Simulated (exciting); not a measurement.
# AlCl: equation of state with PBEsol

AlCl:

```
Al Cl
1.0
     0.00000    2.84863    2.84863
     2.84863    0.00000    2.84863
     2.84863    2.84863    0.00000
Al Cl
1 1
Direct
  0.50000 0.50000 0.50000
  0.00000 0.00000 0.00000
```

The cell was built by a generator and needn't be a form met in nature.

| Quantity | Value |
| --- | --- |
| Program | exciting (release sodium) |
| Task | equation of state |
| Functional | PBEsol |
| Potentials or basis | all-electron LAPW+lo, shipped species files, valence relativity iora* |
| rgkmax | 7.5 |
| k mesh | 8 × 8 × 8 |
| Occupations | fermi-dirac, width 0.05 eV |
| Spin | no spin polarisation |

```yaml
Equilibrium_volume: outside the volumes run
```

Energy against volume, from the lowest point:
| volume (Å³/atom) | energy (meV/atom) |
| --- | --- |
| 21.729 | 59.98 |
| 22.191 | 44.40 |
| 22.654 | 31.42 |
| 23.116 | 20.54 |
| 23.578 | 11.75 |
| 24.041 | 4.96 |
| 24.503 | 0.00 |

Caveat: the minimum lies near or beyond the end of the volumes run.
